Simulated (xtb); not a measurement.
# C4H5Se (SMILES [Se]=C[C]1CC1) at GFN1-xTB

Aim: the vertical ionisation energy of C4H5Se at GFN1-xTB, from 2 runs. 

Program for the calculation: xtb 6.7.1.

12 further runs of the same task are left out: 12 set aside as unsound or not needed.

## Step 1: The molecule

The species is C4H5Se (10 atoms), meant as a doublet with charge 0. As SMILES, `[Se]=C[C]1CC1`. The shape comes from GFN2-xTB, which is rough for such elements, and wasn't checked as a minimum. This is one conformer, not always the lowest.

Bond lengths: Se1–C2 1.882 Å, C2–C3 1.319 Å, C3–C4 1.463 Å, C3–C5 1.460 Å, C4–C5 1.516 Å, C2–H6 1.082 Å, C4–H7 1.081 Å, C4–H8 1.081 Å, C5–H9 1.081 Å, C5–H10 1.081 Å. Some angles: Se1–C2–C3 123.7°, C2–C3–C4 148.6°, C2–C3–C5 148.9°, C4–C3–C5 62.5°, C3–C4–C5 58.7°, C3–C5–C4 58.9°, Se1–C2–H6 114.9°, C3–C2–H6 121.4°, C3–C4–H7 118.5°, C3–C4–H8 118.4°.

## Step 2: Energy and forces at GFN1-xTB

.CHRG

```
0
```

.UHF

```
1
```

start.xyz

```xyz
10
start
Se    -1.41871     1.80323     2.03287
C     -1.37967     0.42049     0.75702
C     -0.28771     0.04455     0.11948
C      0.34518    -0.83898    -0.86041
C      1.14399     0.21201    -0.11492
H     -2.33268    -0.05885     0.57468
H      0.13227    -0.68222    -1.90879
H      0.48477    -1.87896    -0.60040
H      1.83263    -0.10817     0.65437
H      1.47994     1.08689    -0.65390
```

On the command line:

```
$ xtb start.xyz --grad --gfn 1 -P 1 | tee out.txt
```

Standard output:

```text
* xtb version 6.7.1
[...]
          :  # basis functions                  36          :
[...]
          :  # electrons                        27          :
[...]
          :  Hamiltonian                  GFN1-xTB          :
[...]
          :  net charge                          0          :
          :  unpaired electrons                  1          :
[...]
   *** convergence criteria satisfied after 11 iterations ***
[...]
         ::                     SUMMARY                     ::
         :::::::::::::::::::::::::::::::::::::::::::::::::::::
         :: total energy             -14.379147871763 Eh    ::
         :: gradient norm              0.020887881689 Eh/a0 ::
         :: HOMO-LUMO gap              3.716045274008 eV    ::
         ::.................................................::
         :: SCC energy               -14.575688827686 Eh    ::
         :: -> electrostatic           0.000607068326 Eh    ::
         :: repulsion energy           0.200102535141 Eh    ::
         :: dispersion energy         -0.003561579217 Eh    ::
         :: halogen bond corr.         0.000000000000 Eh    ::
         :: add. restraining           0.000000000000 Eh    ::
         :: total charge               0.000000000000 e     ::
         :::::::::::::::::::::::::::::::::::::::::::::::::::::
[...]
        14        1.1767           -0.3653795              -9.9425 (HOMO)
        15                         -0.2288174              -6.2264 (LUMO)
[...]
     #   Z sym  total        # sym  WBO       # sym  WBO       # sym  WBO
 ---------------------------------------------------------------------------
     1  34      1.311 --     2      1.153
     2   6      3.978 --     3      1.775     1      1.153     6      0.977
     3   6      3.874 --     2      1.775     5      1.000     4      0.989
     4   6      3.946 --     3      0.989     8      0.968     7      0.968
                             5      0.964
     5   6      3.946 --     3      1.000     9      0.968    10      0.968
                             4      0.964
     6   1      1.008 --     2      0.977
     7   1      1.003 --     4      0.968
     8   1      1.003 --     4      0.968
     9   1      1.003 --     5      0.968
    10   1      1.003 --     5      0.968
 ---------------------------------------------------------------------------
[...]
          | TOTAL ENERGY              -14.379147871763 Eh   |
          | GRADIENT NORM               0.020887881689 Eh/α |
          | HOMO-LUMO GAP               3.716045274008 eV   |
           -------------------------------------------------
[...]
```

Standard error:

```text
normal termination of xtb
```

It took 0.035 s on 1 thread of Arm Neoverse N1, shared host.

## Step 3: The singlet cation at the same level

coord

```
$coord
     -2.680973350268      3.407610839709      3.841567546968  se
     -2.607198442362      0.794610938144      1.430560470864  c
     -0.543693103316      0.084187298852      0.225784477370  c
      0.652295663698     -1.585442424039     -1.625939254889  c
      2.161827789311      0.400640835682     -0.217167326242  c
     -4.408126336392     -0.111210382434      1.085987809300  h
      0.249954074504     -1.289208956742     -3.607090329424  h
      0.916082533435     -3.550719799127     -1.134591565225  h
      3.463168787773     -0.204411674901      1.236580084171  h
      2.796681280879      2.053924427595     -1.235691912893  h
$end
```

On the command line:

```
$ xtb coord --json --gfn 1 --grad --chrg 1 > out.txt
```

Standard output:

```text
* xtb version 6.7.1
[...]
          :  # basis functions                  36          :
[...]
          :  # electrons                        26          :
[...]
          :  Hamiltonian                  GFN1-xTB          :
[...]
          :  net charge                          1          :
          :  unpaired electrons                  0          :
[...]
   *** convergence criteria satisfied after 14 iterations ***
[...]
         ::                     SUMMARY                     ::
         :::::::::::::::::::::::::::::::::::::::::::::::::::::
         :: total energy             -13.879510431627 Eh    ::
         :: gradient norm              0.104789546691 Eh/a0 ::
         :: HOMO-LUMO gap              0.287476653880 eV    ::
         ::.................................................::
         :: SCC energy               -14.076051387546 Eh    ::
         :: -> electrostatic           0.120551905413 Eh    ::
         :: repulsion energy           0.200102535136 Eh    ::
         :: dispersion energy         -0.003561579217 Eh    ::
         :: halogen bond corr.         0.000000000000 Eh    ::
         :: add. restraining           0.000000000000 Eh    ::
         :: total charge               1.000000000000 e     ::
         :::::::::::::::::::::::::::::::::::::::::::::::::::::
[...]
        13        1.9923           -0.6423924             -17.4804 (HOMO)
        14        0.0077           -0.6318278             -17.1929 (LUMO)
[...]
     #   Z sym  total        # sym  WBO       # sym  WBO       # sym  WBO
 ---------------------------------------------------------------------------
     1  34      1.853 --     2      1.497     3      0.201
     2   6      3.960 --     1      1.497     3      1.458     6      0.963
     3   6      3.808 --     2      1.458     5      1.043     4      1.034
                             1      0.201
     4   6      3.937 --     3      1.034     5      0.965     8      0.927
                             7      0.927
     5   6      3.938 --     3      1.043     4      0.965    10      0.930
                             9      0.930
     6   1      0.994 --     2      0.963
     7   1      0.987 --     4      0.927
     8   1      0.987 --     4      0.927
     9   1      0.989 --     5      0.930
    10   1      0.989 --     5      0.930
[...]
          | TOTAL ENERGY              -13.879510431627 Eh   |
          | GRADIENT NORM               0.104789546691 Eh/α |
          | HOMO-LUMO GAP               0.287476653880 eV   |
           -------------------------------------------------
[...]
```

Standard error:

```text
normal termination of xtb
```

It took 0.035 s on 1 thread of Arm Neoverse N1, shared host.

## Step 4: Summary of results

At GFN1-xTB:

| quantity | value |
| --- | --- |
| doublet C4H5Se: total energy | -14.37915 Eh |
| doublet C4H5Se: dipole moment | 1.15 D |
| doublet C4H5Se: HOMO energy (partly filled) | -9.94 eV |
| doublet C4H5Se: LUMO energy | -6.23 eV |
| doublet C4H5Se: dispersion energy | -9.35 kJ/mol |
| doublet C4H5Se: largest force on an atom | 0.915 eV/Å |
| singlet cation: total energy | -13.87951 Eh |
| singlet cation: HOMO energy | -17.48 eV |
| singlet cation: LUMO energy | -17.19 eV |
| singlet cation: HOMO–LUMO gap | 0.29 eV |
| singlet cation: dispersion energy | -9.35 kJ/mol |
| singlet cation: largest force on an atom | 3.781 eV/Å |
| vertical ionisation energy (to the singlet cation) | 13.596 eV |

Removing an electron at fixed nuclei costs 13.60 eV (314 kcal/mol). The largest force (doublet C4H5Se) is 0.91 eV/Å: the shape isn't a stationary point for this species at this level. Only the singlet of the ionised species was computed; a triplet could lie lower. xTB total energies overstate such differences by several eV unless an empirical shift is taken off; none is applied here. Mulliken charges (doublet C4H5Se) run from -0.06 on C4 to +0.04 on H10.
